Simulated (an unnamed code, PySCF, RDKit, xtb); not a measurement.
# GeNHS: a search for the lowest isomer

Only the formula GeNHS is given. Aim: find the structure of lowest free energy at 298.15 K, then its properties.

Plan: many cheap relaxations first (GFN2-xTB), then density-functional screening, relaxation at r2SCAN-D4/def2-TZVP, vibrations and a final energy. The numbers are computed, not measured.

7 further runs of the same task are left out: 7 set aside as unsound or not needed.

## 1. Candidates

All bonding patterns within simple valence rules are listed by program: one Lewis structure each, at most two rings and one unusual centre or charged pair. O–O, O–halogen and N–halogen bonds and N–N–N chains are not drawn. That gives 11 candidates.

| label | SMILES | spin |
| --- | --- | --- |
| c004 | [S-][NH+]=[Ge] | singlet |
| c141 | N=[S]=[Ge] | singlet |
| c278 | [S-][NH+]=[Ge] | triplet |
| c292 | N=[S]=[Ge] | triplet |
| c398 | [N]#[Ge][SH] | singlet |
| c415 | [N]1=[Ge]=[SH]1 | singlet |
| c440 | N#[S]#[GeH] | singlet |
| c498 | [N]1=[GeH][S]1 | singlet |
| c507 | [S-][N+]#[GeH] | singlet |
| c710 | [NH]=[Ge]=[S] | singlet |
| c794 | S[N+]#[Ge-] | singlet |

Candidates are built by distance geometry, with a force field where one applies, in up to four conformers (letters a to d). 10 starts with atoms placed at random are added, to find patterns that the rules miss.

## 2. Cheap relaxation of all starts

All 23 starts are relaxed the same way. One of them, c872 (atoms placed at random), in full:

start.xyz

```xyz
4
c872
Ge    -1.322980     0.398470    -0.639930
N     -0.554650    -1.161670    -0.670370
S      0.307790    -0.369220     0.882860
H      0.509260     1.356410    -0.890630
```

The run is started by

```
xtb start.xyz --gfn 2 --opt
```

Log, shortened:

```text
* xtb version 6.7.1
[...]
          :  # basis functions                  25          :
[...]
          :  # electrons                        16          :
[...]
          :  Hamiltonian                  GFN2-xTB          :
[...]
          :  net charge                          0          :
          :  unpaired electrons                  0          :
[...]
   *** convergence criteria satisfied after 27 iterations ***
[...]
   *** GEOMETRY OPTIMIZATION CONVERGED AFTER 17 ITERATIONS ***
[...]
   *** convergence criteria satisfied after 3 iterations ***
[...]
         ::                     SUMMARY                     ::
         :::::::::::::::::::::::::::::::::::::::::::::::::::::
         :: total energy              -8.551909178507 Eh    ::
         :: gradient norm              0.000799873874 Eh/a0 ::
         :: HOMO-LUMO gap              0.143577920592 eV    ::
         ::.................................................::
         :: SCC energy                -8.577927961035 Eh    ::
         :: -> isotropic ES           -0.004357478288 Eh    ::
         :: -> anisotropic ES          0.000929810402 Eh    ::
         :: -> anisotropic XC          0.007717389951 Eh    ::
         :: -> dispersion             -0.002713600886 Eh    ::
         :: repulsion energy           0.026018782528 Eh    ::
         :: add. restraining           0.000000000000 Eh    ::
         :: total charge              -0.000000000000 e     ::
         :::::::::::::::::::::::::::::::::::::::::::::::::::::
[...]
         8        1.8828           -0.3608509              -9.8193 (HOMO)
         9        0.1172           -0.3555745              -9.6757 (LUMO)
[...]
     #   Z          covCN         q      C6AA      α(0)
     1  32          2.512     0.269   217.912    29.000
     2   7          1.738    -0.231    26.829     7.665
     3  16          1.740     0.075   137.984    19.772
     4   1          0.863    -0.113     6.086     3.864
[...]
     #   Z sym  total        # sym  WBO       # sym  WBO       # sym  WBO
 ---------------------------------------------------------------------------
     1  32      2.393 --     2      1.014     4      0.856     3      0.522
     2   7      2.929 --     3      1.880     1      1.014
     3  16      2.487 --     2      1.880     1      0.522
     4   1      0.977 --     1      0.856
 ---------------------------------------------------------------------------
[...]
molecular dipole:
                 x           y           z       tot (Debye)
 q only:       -0.527       0.389       0.341
   full:       -0.536       0.428       0.429       2.056
molecular quadrupole (traceless):
[...]
          | TOTAL ENERGY               -8.551909178507 Eh   |
          | GRADIENT NORM               0.000799873874 Eh/α |
          | HOMO-LUMO GAP               0.143577920592 eV   |
           -------------------------------------------------
[...]
```

## 3. What the search left

23 of the 23 relaxations converged; 13 ended on a minimum already found. 10 distinct structures remain:

| label | start | SMILES after | spin | energy (kcal/mol) |
| --- | --- | --- | --- | --- |
| c598 | random and drawn | [NH]1[S][Ge]1 ‡ | singlet | 0.0 |
| c770 | random and drawn | [SH][N][Ge] ‡ | singlet | 8.2 |
| c710a | drawn | [NH]=[Ge]=[S] | singlet | 9.1 |
| c415a | drawn | [N]1[SH][Ge]1 ‡ | singlet | 24.7 |
| c507a | drawn and random | [S-][N+]#[GeH] | singlet | 31.2 |
| c099 | random and drawn | [N]1[S][GeH]1 ‡ | singlet | 43.5 |
| c398a | drawn | [N]#[Ge][SH] | singlet | 44.1 |
| c278a | drawn | [S][NH][Ge] ‡ | triplet | 55.3 |
| c292a | drawn | [NH][S][Ge] ‡ | triplet | 66.0 |
| c498a | drawn | [N]1=[GeH][S]1 | singlet | 71.3 |

‡ marks the bonded skeleton alone, with all bonds drawn single: no Lewis structure was assigned that passes a check against the bond lengths.

GFN2-xTB has no spin polarisation, so it can't rank spin states and is rough for open shells.

## 4. Single points on the low minima

A choice of the minima (the low ones first, few conformers of a pattern, up to a cap) and the lowest that fell apart get a single point at r2SCAN-D4/def2-SVP on the tight-binding geometry, and one at HF/STO-3G for comparison. The lowest singlets are also tried as triplets at the same geometry (label ending in t). The first, c598:

input.yaml

```yaml
crystal:
  periodic: [false, false, false]
  atoms:
    - {symbol: Ge, position_ang: [-0.235670, 0.532379, 0.411763]}
    - {symbol: "N", position_ang: [0.804616, -0.563961, -0.648096]}
    - {symbol: S, position_ang: [-0.720542, -1.470366, -0.275947]}
    - {symbol: H, position_ang: [1.619705, -1.082232, -0.339259]}
basis:
  gaussian: {orbitals: def2-SVP}
hamiltonian: {xc: r2scan, dispersion: d4}
scf: {lower_state_search: "off"}
```

The run is started by

```
dft run input.yaml --threads 2 --pin off --max-ram 4350MiB --events-out events.jsonl --progress --plain --runs-dir runs
```

Log, shortened:

```text
Warning: RAYON_NUM_THREADS=2 ignored (pool sized by the plan → 2); use --threads N
Functional definition: r2SCAN
  name "r2SCAN"
[...]
786 factors; their error is unknown
[...]
mean field -68845.64814377 eV, -2530.0309040271 hartree, gradient 6.0e-6 eV, S^2 0.000000; 0 other end points of the search recorded, 0 dependent functions left out
reference -68845.64815091 eV, -2530.0309042898 hartree; 28, 28 occupied and 41, 41 virtual orbitals, 786 factors
Total energy: -68845.66878364 eV, -2530.0316625283 hartree
Checks for a lower state left out: stability, starts, cluster_reference, orbital_swaps, neighbouring_geometries, increment
```

It took 1.3 s on 2 threads of Arm Neoverse V1, shared host.

Relative energies in kcal/mol, each column from its lowest structure that stays in one piece:

| label | SMILES | spin | GFN2-xTB | HF/STO-3G | r2SCAN-D4/def2-SVP |
| --- | --- | --- | --- | --- | --- |
| c710a | [NH]=[Ge]=[S] | singlet | 9.1 | 31.2 | 0.0 |
| c598 | [NH]1[S][Ge]1 ‡ | singlet | 0.0 | 0.6 | 0.6 |
| c770 | [SH][N][Ge] ‡ | singlet | 8.2 | 0.0 | 5.4 |
| c415a | [N]1[SH][Ge]1 ‡ | singlet | 24.7 | 33.7 | 22.4 |
| c598t | [NH]1[S][Ge]1 ‡ | triplet | – | – | 43.2 |
| c710at | [NH]=[Ge]=[S] | triplet | – | – | 54.4 |
| c770t | [SH][N][Ge] ‡ | triplet | – | – | 69.6 |

‡ marks the bonded skeleton alone, with all bonds drawn single: no Lewis structure was assigned that passes a check against the bond lengths.

## 5. A second chance for lost patterns

Some ordinary bonding patterns rearranged or fell apart under GFN2-xTB. Their starts are relaxed at r2SCAN-D4/def2-SVP instead (label ending in r). The first, c440ar:

input.yaml

```yaml
crystal:
  periodic: [false, false, false]
  atoms:
    - {symbol: Ge, position_ang: [-2.803337, -0.195464, 2.650010]}
    - {symbol: N, position_ang: [-2.562299, 0.839513, -0.559334]}
    - {symbol: S, position_ang: [-2.685531, 0.420677, 0.743678]}
    - {symbol: H, position_ang: [-2.904062, -0.642488, 3.959886]}
basis:
  gaussian: {orbitals: def2-SVP}
hamiltonian: {xc: {name: r2SCAN}, dispersion: d4}
scf: {lower_state_search: "off"}
relax: {f_tol: 0.01}
```

The run is started by

```
dft run input.yaml --threads 2 --pin off --max-ram 4350MiB --events-out events.jsonl --progress --plain --runs-dir runs
```

Log, shortened:

```text
Warning: RAYON_NUM_THREADS=2 ignored (pool sized by the plan → 2); use --threads N
[...]
[... 2 set-up lines as earlier in the session ...]
[...]
786 factors; their error is unknown
[...]
mean field -68839.26465316 eV, -2529.7963150743 hartree, gradient 3.2e-6 eV, S^2 0.000000; 0 other end points of the search recorded, 0 dependent functions left out
[...]
reference -68839.26465964 eV, -2529.7963153124 hartree; 28, 28 occupied and 41, 41 virtual orbitals, 786 factors
relax step   1: F+E_penalty+E_count = -68839.28499893 eV  Δ(F+E_penalty+E_count) = +0.000e0 eV  max|allowed force component| = 1.227e1 eV/Å  Δτ_max = 0.0000 Å  (20 SCF iters, accepted)
[...]
relax step   4: F+E_penalty+E_count = -68841.53183226 eV  Δ(F+E_penalty+E_count) = -8.881e-1 eV  max|allowed force component| = 3.985e0 eV/Å  Δτ_max = 0.1948 Å  (26 SCF iters, accepted)
[...]
relax step  11: F+E_penalty+E_count = -68842.79964223 eV  Δ(F+E_penalty+E_count) = -3.848e-4 eV  max|allowed force component| = 3.178e-2 eV/Å  Δτ_max = 0.0161 Å  (22 SCF iters, accepted)
[...]
relax step  12: F+E_penalty+E_count = -68842.79966511 eV  Δ(F+E_penalty+E_count) = -2.288e-5 eV  max|allowed force component| = 3.866e-3 eV/Å  Δτ_max = 0.0031 Å  (24 SCF iters, accepted)
Total energy: -68842.79967169 eV, -2529.9262246089 hartree
Atom 0 at    -2.064173     0.225778     3.087069 Å, force     0.003866     0.002805    -0.000069 eV/Å
Atom 1 at    -2.845855     0.616311    -0.465630 Å, force     0.000564    -0.000111     0.001342 eV/Å
Atom 2 at    -2.713455     0.314727     0.999907 Å, force    -0.001283    -0.000604    -0.000259 eV/Å
Atom 3 at    -3.331746    -0.734578     3.172894 Å, force    -0.003146    -0.002090    -0.001015 eV/Å
Dipole moment:     0.066707    -0.093116     0.522540 e Å
Checks for a lower state left out: stability, starts, cluster_reference, orbital_swaps, neighbouring_geometries, increment
```

It took 17 s on 2 threads of Arm Neoverse V1, shared host.

Energies at r2SCAN-D4/def2-SVP after that relaxation, from the lowest structure of the screen (which was not relaxed at this level):

| label | SMILES | spin | energy (kcal/mol) |
| --- | --- | --- | --- |
| c440ar | [N][S][GeH] ‡ | singlet | 66.7 |

‡ marks the bonded skeleton alone, with all bonds drawn single: no Lewis structure was assigned that passes a check against the bond lengths.

## 6. Refinement at r2SCAN-D4/def2-TZVP

3 candidates are relaxed at r2SCAN-D4/def2-TZVP (chosen among the lowest in one piece). The first, c710a:

input.yaml

```yaml
basis:
  gaussian:
    orbitals: def2-TZVP
crystal:
  periodic: [false, false, false]
  atoms:
    - {symbol: Ge, position_ang: [-2.673177, 0.382867, 2.098055]}
    - {symbol: "N", position_ang: [-2.925145, -0.564649, 0.740363]}
    - {symbol: S, position_ang: [-2.738553, 2.051340, 3.284725]}
    - {symbol: H, position_ang: [-2.645456, -1.526630, 0.628373]}
total_charge: 0
hamiltonian:
  xc: {name: r2SCAN}
  dispersion: d4
scf:
  lower_state_search: off
relax:
  f_tol: 0.003
```

The run is started by

```
dft run input.yaml --threads 2 --pin off --max-ram 4350MiB --events-out events.jsonl --progress --plain --runs-dir runs
```

Log, shortened:

```text
Warning: RAYON_NUM_THREADS=2 ignored (pool sized by the plan → 2); use --threads N
[...]
[... 2 set-up lines as earlier in the session ...]
[...]
818 factors; their error is unknown
[...]
mean field -68858.30875215 eV, -2530.4961728036 hartree, gradient 5.0e-6 eV, S^2 0.000000; 0 other end points of the search recorded, 0 dependent functions left out
[...]
reference -68858.30876000 eV, -2530.4961730920 hartree; 28, 28 occupied and 94, 94 virtual orbitals, 818 factors
relax step   1: F+E_penalty+E_count = -68858.32874987 eV  Δ(F+E_penalty+E_count) = +0.000e0 eV  max|allowed force component| = 9.731e-1 eV/Å  Δτ_max = 0.0000 Å  (20 SCF iters, accepted)
[...]
relax step   6: F+E_penalty+E_count = -68858.39474418 eV  Δ(F+E_penalty+E_count) = -3.258e-4 eV  max|allowed force component| = 2.232e-2 eV/Å  Δτ_max = 0.0098 Å  (23 SCF iters, accepted)
[...]
relax step   7: F+E_penalty+E_count = -68858.39479647 eV  Δ(F+E_penalty+E_count) = -5.230e-5 eV  max|allowed force component| = 1.412e-3 eV/Å  Δτ_max = 0.0036 Å  (24 SCF iters, accepted)
Total energy: -68858.39480431 eV, -2530.4993351621 hartree
Atom 0 at    -2.724122     0.433292     2.018054 Å, force    -0.000179    -0.001222    -0.001412 eV/Å
Atom 1 at    -2.958389    -0.552868     0.671221 Å, force     0.000215    -0.000407     0.000182 eV/Å
Atom 2 at    -2.701417     1.965551     3.303610 Å, force     0.000098     0.001002     0.001040 eV/Å
Atom 3 at    -2.598404    -1.503047     0.758631 Å, force    -0.000134     0.000627     0.000190 eV/Å
Dipole moment:     0.146451    -0.306810     0.099675 e Å
Checks for a lower state left out: stability, starts, cluster_reference, orbital_swaps, neighbouring_geometries, increment
```

Wall time 15 s (2 threads of Arm Neoverse V1, shared host).

Energy change by step (eV): 0.0000, -0.0388, -0.0509, -0.0511, -0.0657, -0.0660, -0.0660.

After the run. Bond lengths: Ge1–N2 1.686 Å, Ge1–S3 2.000 Å, N2–H4 1.020 Å. Angles: N2–Ge1–S3 164.4°, Ge1–N2–H4 115.3°.

## 7. After refinement

| label | spin | r2SCAN-D4/def2-SVP (kcal/mol) | r2SCAN-D4/def2-TZVP, relaxed (kcal/mol) | time |
| --- | --- | --- | --- | --- |
| c598 | singlet | 0.6 | 0.0 | 18 s |
| c710a | singlet | 0.0 | 1.9 | 15 s |
| c770 | singlet | 5.4 | 9.0 | 14 s |

c598: Bond lengths: Ge1–N2 1.914 Å, Ge1–S3 2.167 Å, N2–S3 1.834 Å, N2–H4 1.023 Å. Angles: Ge1–N2–S3 70.6°, N2–Ge1–S3 53.0°, Ge1–S3–N2 56.4°, Ge1–N2–H4 110.5°, S3–N2–H4 106.7°.

c710a: Bond lengths: Ge1–N2 1.686 Å, Ge1–S3 2.000 Å, N2–H4 1.020 Å. Angles: N2–Ge1–S3 164.4°, Ge1–N2–H4 115.3°.

c770: Bond lengths: Ge1–N2 1.676 Å, N2–S3 1.630 Å, S3–H4 1.355 Å. Angles: Ge1–N2–S3 172.5°, N2–S3–H4 99.8°.

## 8. Vibrations and thermal terms

The lowest few in one piece go on as finalists. Harmonic vibrations at r2SCAN-D4/def2-TZVP test each finalist and give the zero-point energy and the thermal terms. The first, c598:

input.yaml

```yaml
crystal:
  periodic: [false, false, false]
  atoms:
    - {symbol: Ge, position_ang: [-0.202604, 0.510247, 0.441159]}
    - {symbol: "N", position_ang: [0.809561, -0.584976, -0.758029]}
    - {symbol: S, position_ang: [-0.720794, -1.470186, -0.270673]}
    - {symbol: H, position_ang: [1.581946, -1.039265, -0.263996]}
basis:
  gaussian:
    orbitals: def2-TZVP
hamiltonian:
  xc: {name: r2SCAN}
  dispersion: d4
scf:
  lower_state_search: "off"
phonons: {}
```

The run is started by

```
dft run input.yaml --threads 2 --pin off --max-ram 4350MiB --events-out events.jsonl --progress --plain --runs-dir runs
```

Log, shortened:

```text
Warning: RAYON_NUM_THREADS=2 ignored (pool sized by the plan → 2); use --threads N
[... 2 set-up lines as earlier in the session ...]
[...]
818 factors; their error is unknown
[...]
mean field -68858.45650320 eV, -2530.5016025545 hartree, gradient 3.1e-6 eV, S^2 0.000000; 0 other end points of the search recorded, 0 dependent functions left out
[...]
reference -68858.45651088 eV, -2530.5016028365 hartree; 28, 28 occupied and 94, 94 virtual orbitals, 818 factors
[...]
818 factors; their error is unknown
[...]
mean field -68858.45648640 eV, -2530.5016019369 hartree, gradient 2.4e-6 eV, S^2 0.000000; 0 other end points of the search recorded, 0 dependent functions left out
[...]
reference -68858.45649407 eV, -2530.5016022189 hartree; 28, 28 occupied and 94, 94 virtual orbitals, 818 factors
[...]
818 factors; their error is unknown
[...]
818 factors; their error is unknown
[...]
mean field -68858.45646903 eV, -2530.5016012988 hartree, gradient 2.5e-6 eV, S^2 0.000000; 0 other end points of the search recorded, 0 dependent functions left out
[...]
reference -68858.45647671 eV, -2530.5016015808 hartree; 28, 28 occupied and 94, 94 virtual orbitals, 818 factors
Total energy: -68858.47711048 eV, -2530.5023598581 hartree
Atom 0 at    -0.202604     0.510247     0.441159 Å, force     0.000064    -0.000890    -0.000277 eV/Å
Atom 1 at     0.809561    -0.584976    -0.758029 Å, force     0.000397     0.000475    -0.000525 eV/Å
Atom 2 at    -0.720794    -1.470186    -0.270673 Å, force    -0.000667     0.000284     0.000454 eV/Å
Atom 3 at     1.581946    -1.039265    -0.263996 Å, force     0.000207     0.000131     0.000348 eV/Å
Dipole moment:     0.136118     0.245511     0.359422 e Å
Vibrations: 400.42 455.03 674.72 818.65 1115.26 3408.29 cm⁻¹, zero-point energy 0.426033 eV
Checks for a lower state left out: stability, starts, cluster_reference, orbital_swaps, neighbouring_geometries, increment
```

Run time: 50 s. Hardware: 2 threads of Arm Neoverse V1, shared host.

## 9. Zero-point energy and free-energy terms

At 298.15 K and 1 atm, ideal gas, rigid rotor and harmonic oscillator:

| label | SMILES | spin | point group | lowest mode (cm⁻¹) | zero-point (kcal/mol) | G − E (kcal/mol) |
| --- | --- | --- | --- | --- | --- | --- |
| c598 | [NH]1[S][Ge]1 ‡ | singlet | C1 | 400 | 9.8 | -7.8 |
| c710a | [NH]=[Ge]=[S] | singlet | Cs | 161 | 8.8 | -8.1 |
| c770 | [SH][N][Ge] ‡ | singlet | Cs | 175 | 8.1 | -9.1 |

Chiral structures get −RT ln 2 for their mirror image.

‡ marks the bonded skeleton alone, with all bonds drawn single: no Lewis structure was assigned that passes a check against the bond lengths.

## 10. Last filter: a higher level

Each finalist gets a single point at CCSD(T)/def2-TZVPP.

c598, CCSD(T)/def2-TZVPP:

input.yaml

```yaml
crystal:
  periodic: [false, false, false]
  atoms:
    - symbol: Ge
      position_ang: [-0.202604, 0.510247, 0.441159]
    - symbol: N
      position_ang: [0.809561, -0.584976, -0.758029]
    - symbol: S
      position_ang: [-0.720794, -1.470186, -0.270673]
    - symbol: H
      position_ang: [1.581946, -1.039265, -0.263996]
basis:
  gaussian:
    orbitals: def2-TZVPP
correlation:
  method: ccsd_t
  frozen_orbitals: {H: 0, Ge: 9, S: 5, "N": 1}
```

The run is started by

```
dft run input.yaml --threads 2 --pin off --max-ram 4350MiB --events-out events.jsonl --progress --plain --runs-dir runs
```

Log, shortened:

```text
Warning: RAYON_NUM_THREADS=2 ignored (pool sized by the plan → 2); use --threads N
Functional definition: HF
  name "HF"
[...]
841 factors; integrals over basis functions are off by at most 6.4e-4 eV
[...]
mean field -68788.59043563 eV, -2527.9340719281 hartree, gradient 2.2e-6 eV, S^2 0.000000; 0 other end points of the search recorded, 0 dependent functions left out
15 core orbitals not correlated: weight in the atoms' cores, before any rotation towards them, 1.000 or more for the frozen orbitals, at most 0.000 for the correlated occupied ones
reference -68788.59043563 eV, -2527.9340719281 hartree; 13, 13 occupied and 107, 107 virtual orbitals, 841 factors
second order -16.63061836 eV of doubles, -0.00000000 eV of singles
cycle   1  -16.25024741 eV  change    3.8e-1 eV  update   1.2e-1
[...]
cycle  12  -16.92443763 eV  change   -2.0e-6 eV  update   2.9e-5
perturbative correction -0.90461630 eV, -0.0332440358 hartree
Total energy: -68806.41948956 eV, -2528.5892775750 hartree
```

It took 20 s on 2 threads of Arm Neoverse V1, shared host; peak memory 0.69 GiB.

## 11. c710a at CCSD(T)/def2-TZVPP

input.yaml

```yaml
crystal:
  periodic: [false, false, false]
  atoms:
    - {symbol: Ge, position_ang: [-2.724122, 0.433292, 2.018054]}
    - {symbol: N, position_ang: [-2.958389, -0.552868, 0.671221]}
    - {symbol: S, position_ang: [-2.701417, 1.965551, 3.303610]}
    - {symbol: H, position_ang: [-2.598404, -1.503047, 0.758631]}
basis:
  gaussian:
    orbitals: def2-TZVPP
total_charge: 0
magnetization:
  spin_polarized: false
  initial_magnetization: 0
correlation:
  method: ccsd_t
  frozen_orbitals: {H: 0, Ge: 9, S: 5, "N": 1}
```

The run is started by

```
dft run input.yaml --threads 2 --pin off --max-ram 4350MiB --events-out events.jsonl --progress --plain --runs-dir runs
```

Log, shortened:

```text
Warning: RAYON_NUM_THREADS=2 ignored (pool sized by the plan → 2); use --threads N
[... 2 set-up lines as earlier in the session ...]
[...]
841 factors; integrals over basis functions are off by at most 1.0e-3 eV
[...]
mean field -68788.38832320 eV, -2527.9266444335 hartree, gradient 2.6e-6 eV, S^2 0.000000; 0 other end points of the search recorded, 0 dependent functions left out
15 core orbitals not correlated: weight in the atoms' cores, before any rotation towards them, 1.000 or more for the frozen orbitals, at most 0.000 for the correlated occupied ones
reference -68788.38832320 eV, -2527.9266444335 hartree; 13, 13 occupied and 107, 107 virtual orbitals, 841 factors
second order -16.93577579 eV of doubles, -0.00000000 eV of singles
cycle   1  -16.29073511 eV  change    6.5e-1 eV  update   1.5e-1
[...]
cycle  10  -17.01640969 eV  change    2.0e-5 eV  update   2.7e-5
perturbative correction -0.96798276 eV, -0.0355727102 hartree
Total energy: -68806.37271566 eV, -2528.5875586659 hartree
```

Wall time 9.3 s (2 threads of Arm Neoverse V1, shared host); peak memory 0.52 GiB.

For c770 the log finds that unrestricted Hartree-Fock orbitals lie lower, a sign to watch the closed-shell reference there.

(Part 1 of 2 ends here.)
